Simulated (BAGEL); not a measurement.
**B3LYP/6-31G(d) (density fitting with qzvpp-jkfit, spherical functions) run of C2H5Se− (SMILES [CH2-][Se]C)**

What is the energy change on altering one bond length of C2H5Se− at B3LYP/6-31G* (density fitting with qzvpp-jkfit, spherical functions)? 

The calculation is run with BAGEL 1.2.2.

4 further runs of the same task are left out: 4 that didn't finish.

## (1) The structure to begin with

The species is C2H5Se− (8 atoms), meant as a singlet with charge -1. SMILES: `[CH2-][Se]C`. Geometry: a GFN2-xTB relaxation, a rough one for these elements and not checked as a minimum. This is one conformer, not always the lowest.

Bond lengths: C1–Se2 1.897 Å, Se2–C3 2.015 Å, C1–H4 1.106 Å, C1–H5 1.106 Å, C3–H6 1.088 Å, C3–H7 1.089 Å, C3–H8 1.089 Å. Angles: C1–Se2–C3 97.5°, Se2–C1–H4 106.1°, Se2–C1–H5 106.1°, Se2–C3–H6 107.8°, Se2–C3–H7 109.9°, Se2–C3–H8 108.2°, H4–C1–H5 105.8°, H6–C3–H7 110.8°, H6–C3–H8 109.5°, H7–C3–H8 110.6°.

## (2) A single-point energy at B3LYP/6-31G(d) (density fitting with qzvpp-jkfit, spherical functions)

Input file input.json:

```json
{ "bagel": [

{
  "title": "molecule",
  "basis": "6-31gs.json",
  "df_basis": "qzvpp-jkfit",
  "angstrom": true,
  "geometry": [
    { "atom": "C", "xyz": [   -1.148950,    0.933100,   -0.582920 ] },
    { "atom": "Se", "xyz": [    0.673080,    0.471290,   -0.837270 ] },
    { "atom": "C", "xyz": [    0.815440,   -0.870970,    0.658320 ] },
    { "atom": "H", "xyz": [   -1.653150,    0.738450,   -1.548330 ] },
    { "atom": "H", "xyz": [   -1.170430,    2.030430,   -0.447130 ] },
    { "atom": "H", "xyz": [    0.514410,   -0.375410,    1.579230 ] },
    { "atom": "H", "xyz": [    1.838350,   -1.236400,    0.732660 ] },
    { "atom": "H", "xyz": [    0.131260,   -1.690490,    0.445440 ] }
  ]
},
{ "title": "ks", "xc_func": "b3lyp", "charge": -1 },
{ "title": "print", "file": "orbitals.molden", "orbitals": true }

]}
```

The basis set 6-31G* is read from a file made from the Basis Set Exchange's data (not shown).

Run with:

```sh
$ BAGEL_NUM_THREADS=1 BAGEL input.json > input.out
```

The log of the run:

```text
* using 1 threads per process

  ===============================================================
  ===============================================================

  *** Geometry ***

  { "atom" : "C", "xyz" : [     -2.171201,      1.763303,     -1.101559 ] },
  { "atom" : "Se", "xyz" : [      1.271937,      0.890609,     -1.582211 ] },
  { "atom" : "C", "xyz" : [      1.540958,     -1.645895,      1.244045 ] },
  { "atom" : "H", "xyz" : [     -3.124001,      1.395468,     -2.925920 ] },
  { "atom" : "H", "xyz" : [     -2.211792,      3.836957,     -0.844953 ] },
  { "atom" : "H", "xyz" : [      0.972094,     -0.709422,      2.984312 ] },
  { "atom" : "H", "xyz" : [      3.473978,     -2.336457,      1.384527 ] },
  { "atom" : "H", "xyz" : [      0.248045,     -3.194563,      0.841760 ] },

  Number of auxiliary basis functions:      506

  Since a DF basis is specified, we compute 2- and 3-index integrals:
    o Being stored without compression. Storage requirement is 0.020 GB

  Number of basis functions:       70
  Number of electrons      :       51

    * METHOD: MOLECULE                             0.27

  *** Kohn-Sham DFT ***

    * Removing 13670 points whose weight is below 1.00e-10
    * Grid points: 105578

  === Nuclear Repulsion ===
   173.7012330667

       - DIIS with orbital gradients will be used.

  === KS iteration (b3lyp / 6-31gs.json) ===
      0      -2371.30704218          0.12705956           0.36
      1      -2125.69685527          0.27206804           0.34
      2      -2349.96059386          0.38257273           0.33
      3      -2382.29267623          0.19756522           0.33
      4      -2477.86540080          0.09424898           0.33
      5      -2478.45965631          0.05578970           0.33
      6      -2479.40862984          0.04538047           0.33
      7      -2480.35808692          0.01339102           0.32
      8      -2480.42138055          0.00644391           0.32
      9      -2480.43967772          0.00176406           0.33
     10      -2480.44118084          0.00052544           0.33
     11      -2480.44138128          0.00006212           0.33
     12      -2480.44138289          0.00001659           0.33
     13      -2480.44138300          0.00000645           0.33
     14      -2480.44138301          0.00000290           0.32
     15      -2480.44138302          0.00000039           0.32
     16      -2480.44138302          0.00000014           0.32
     17      -2480.44138302          0.00000005           0.32
     18      -2480.44138302          0.00000001           0.33
     19      -2480.44138302          0.00000000           0.33
    * SCF iteration converged.

    * Permanent dipole moment:
           (   -1.067300,     0.406565,    -0.002430) a.u.

    * METHOD: KS                                   7.06

    * METHOD: PRINT                                0.01

  ===============================================================
```

Wall time 7.5 s (1 thread of Arm Neoverse V1, shared host); peak memory 0.39 GiB.

## (3) The distorted shape, same level

Input file input.json:

```json
{ "bagel": [

{
  "title": "molecule",
  "basis": "6-31gs.json",
  "df_basis": "qzvpp-jkfit",
  "angstrom": true,
  "geometry": [
    { "atom": "C", "xyz": [   -1.967299,    1.225451,   -0.642394 ] },
    { "atom": "Se", "xyz": [   -0.145269,    0.763641,   -0.896744 ] },
    { "atom": "C", "xyz": [   -0.002909,   -0.578619,    0.598846 ] },
    { "atom": "H", "xyz": [   -2.471499,    1.030801,   -1.607804 ] },
    { "atom": "H", "xyz": [   -1.988779,    2.322781,   -0.506604 ] },
    { "atom": "H", "xyz": [   -0.303939,   -0.083059,    1.519756 ] },
    { "atom": "H", "xyz": [    1.838350,   -1.236400,    0.732660 ] },
    { "atom": "H", "xyz": [   -0.687089,   -1.398139,    0.385966 ] }
  ]
},
{
  "title": "ks",
  "xc_func": "b3lyp",
  "charge": -1
},
{
  "title": "print",
  "file": "orbitals.molden",
  "orbitals": true
}

]}
```

The basis set 6-31G* is read from a file made from the Basis Set Exchange's data (not shown).

Run with:

```sh
$ BAGEL_NUM_THREADS=1 BAGEL input.json > input.out
```

The log of the run:

```text
* using 1 threads per process

  ===============================================================
  ===============================================================

  *** Geometry ***

  { "atom" : "C", "xyz" : [     -3.717656,      2.315767,     -1.213949 ] },
  { "atom" : "Se", "xyz" : [     -0.274519,      1.443072,     -1.694601 ] },
  { "atom" : "C", "xyz" : [     -0.005497,     -1.093431,      1.131655 ] },
  { "atom" : "H", "xyz" : [     -4.670456,      1.947932,     -3.038309 ] },
  { "atom" : "H", "xyz" : [     -3.758248,      4.389420,     -0.957343 ] },
  { "atom" : "H", "xyz" : [     -0.574361,     -0.156959,      2.871923 ] },
  { "atom" : "H", "xyz" : [      3.473978,     -2.336457,      1.384527 ] },
  { "atom" : "H", "xyz" : [     -1.298410,     -2.642100,      0.729370 ] },

  Number of auxiliary basis functions:      506

  Since a DF basis is specified, we compute 2- and 3-index integrals:
    o Being stored without compression. Storage requirement is 0.020 GB

  Number of basis functions:       70
  Number of electrons      :       51

    * METHOD: MOLECULE                             0.27

  *** Kohn-Sham DFT ***

    * Removing 12862 points whose weight is below 1.00e-10
    * Grid points: 106386

  === Nuclear Repulsion ===
   170.6530328712

       - DIIS with orbital gradients will be used.

  === KS iteration (b3lyp / 6-31gs.json) ===
      0      -2371.95945591          0.12666089           0.36
      1      -2128.16529589          0.27351799           0.32
      2      -2370.17726813          0.14957700           0.32
      3      -2361.10921530          0.22228439           0.33
      4      -2472.40058948          0.09943280           0.33
      5      -2376.13002037          0.23144475           0.33
      6      -2375.81417331          0.25485078           0.33
      7      -2379.60387246          0.32824960           0.34
      8      -2465.50480679          0.09411403           0.34
      9      -2467.63313491          0.12531115           0.34
     10      -2477.11009196          0.07299533           0.34
     11      -2479.63323349          0.03557267           0.34
     12      -2479.80433847          0.03145543           0.34
     13      -2480.25002263          0.01135773           0.34
     14      -2480.28139884          0.00908275           0.34
     15      -2480.32894933          0.00240264           0.33
     16      -2480.33210273          0.00091420           0.32
     17      -2480.33251954          0.00032142           0.32
     18      -2480.33250090          0.00040381           0.32
     19      -2480.33258403          0.00005972           0.33
     20      -2480.33258573          0.00002875           0.33
     21      -2480.33258605          0.00001575           0.33
     22      -2480.33258616          0.00000338           0.33
     23      -2480.33258616          0.00000086           0.32
     24      -2480.33258616          0.00000032           0.34
     25      -2480.33258616          0.00000023           0.33
     26      -2480.33258616          0.00000001           0.32
    * SCF iteration converged.

    * Permanent dipole moment:
           (   -0.047413,    -0.226844,     0.360638) a.u.

    * METHOD: KS                                   9.43

    * METHOD: PRINT                                0.01

  ===============================================================
```

It took 9.9 s on 1 thread of Arm Neoverse V1, shared host; peak memory 0.4 GiB.

## (4) Results

At B3LYP/6-31G* (density fitting with qzvpp-jkfit, spherical functions):

| quantity | value |
| --- | --- |
| first shape: total energy | -2480.44138 Eh |
| first shape: HOMO energy | 1.66 eV |
| first shape: LUMO energy | 6.42 eV |
| first shape: HOMO–LUMO gap (to an unbound level, set by the basis) | 4.76 eV |
| distorted shape: total energy | -2480.33259 Eh |
| distorted shape: HOMO energy | 0.82 eV |
| distorted shape: LUMO energy | 3.34 eV |
| distorted shape: HOMO–LUMO gap (to an unbound level, set by the basis) | 2.51 eV |
| energy change with the C3–H7 bond stretched from 1.089 to 1.960 Å | 2.961 eV |

What this shows: With the C3–H7 bond stretched from 1.089 to 1.960 Å the energy rises by 2.96 eV (286 kJ/mol). The first shape isn't relaxed at this level, so the change isn't measured from a minimum. The HOMO (first shape) lies at positive energy, 1.66 eV; only total energies tell whether the electron is bound. The HOMO (distorted shape) lies at positive energy, 0.82 eV; only total energies tell whether the electron is bound.
